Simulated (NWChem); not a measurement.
C₄H₈; SMILES C(CC)=C

```xyz
12

C      0.0407     1.8619    -0.2781
C      0.2126     0.7191     0.3883
C     -0.5698    -0.5398     0.1777
C      0.3035    -1.7265    -0.2191
H     -0.7265     1.9607    -1.0536
H      0.6557     2.7423    -0.0733
H      0.9989     0.6708     1.1545
H     -1.1049    -0.7868     1.1130
H     -1.3452    -0.3663    -0.5868
H      0.8321    -1.5314    -1.1649
H     -0.2979    -2.6392    -0.3493
H      1.0660    -1.9382     0.5475
```
Atoms are numbered in this order, from 1.

All runs: NWChem. Pople sets run with spherical d functions. Coordinates come from a PBE0/def2-SVP optimisation. B3LYP is NWChem's, with the RPA form of VWN correlation. Total energies compare along this basis series because the functional is fixed.

| level | basis functions | energy (Ha) | highest occupied level (eV) | orbital gap (eV) | dipole (D) | relative time |
|---|---|---|---|---|---|---|
| B3LYP/STO-3G | 28 | -155.3231 | -5.36 | 8.75 | 0.31 | 1 |
| B3LYP/3-21G | 52 | -156.3677 | -6.87 | 7.67 | 0.34 | 1 |
| B3LYP/6-31G* | 72 | -157.2178 | -6.79 | 7.50 | 0.34 | 2 |
| B3LYP/6-31+G* | 88 | -157.2253 | -7.07 | 7.07 | 0.42 | 3 |
| B3LYP/def2-SVP | 96 | -157.1080 | -7.04 | 7.40 | 0.38 | 3 |
| B3LYP/def2-SVPD | 144 | -157.1182 | -7.17 | 7.20 | 0.41 | 9 |
| B3LYP/def2-TZVP | 172 | -157.2850 | -7.13 | 7.21 | 0.41 | 10 |
| B3LYP/6-311++G** | 144 | -157.2693 | -7.15 | 6.91 | 0.42 | 10 |

Relative times are rough (shared machine, one core).
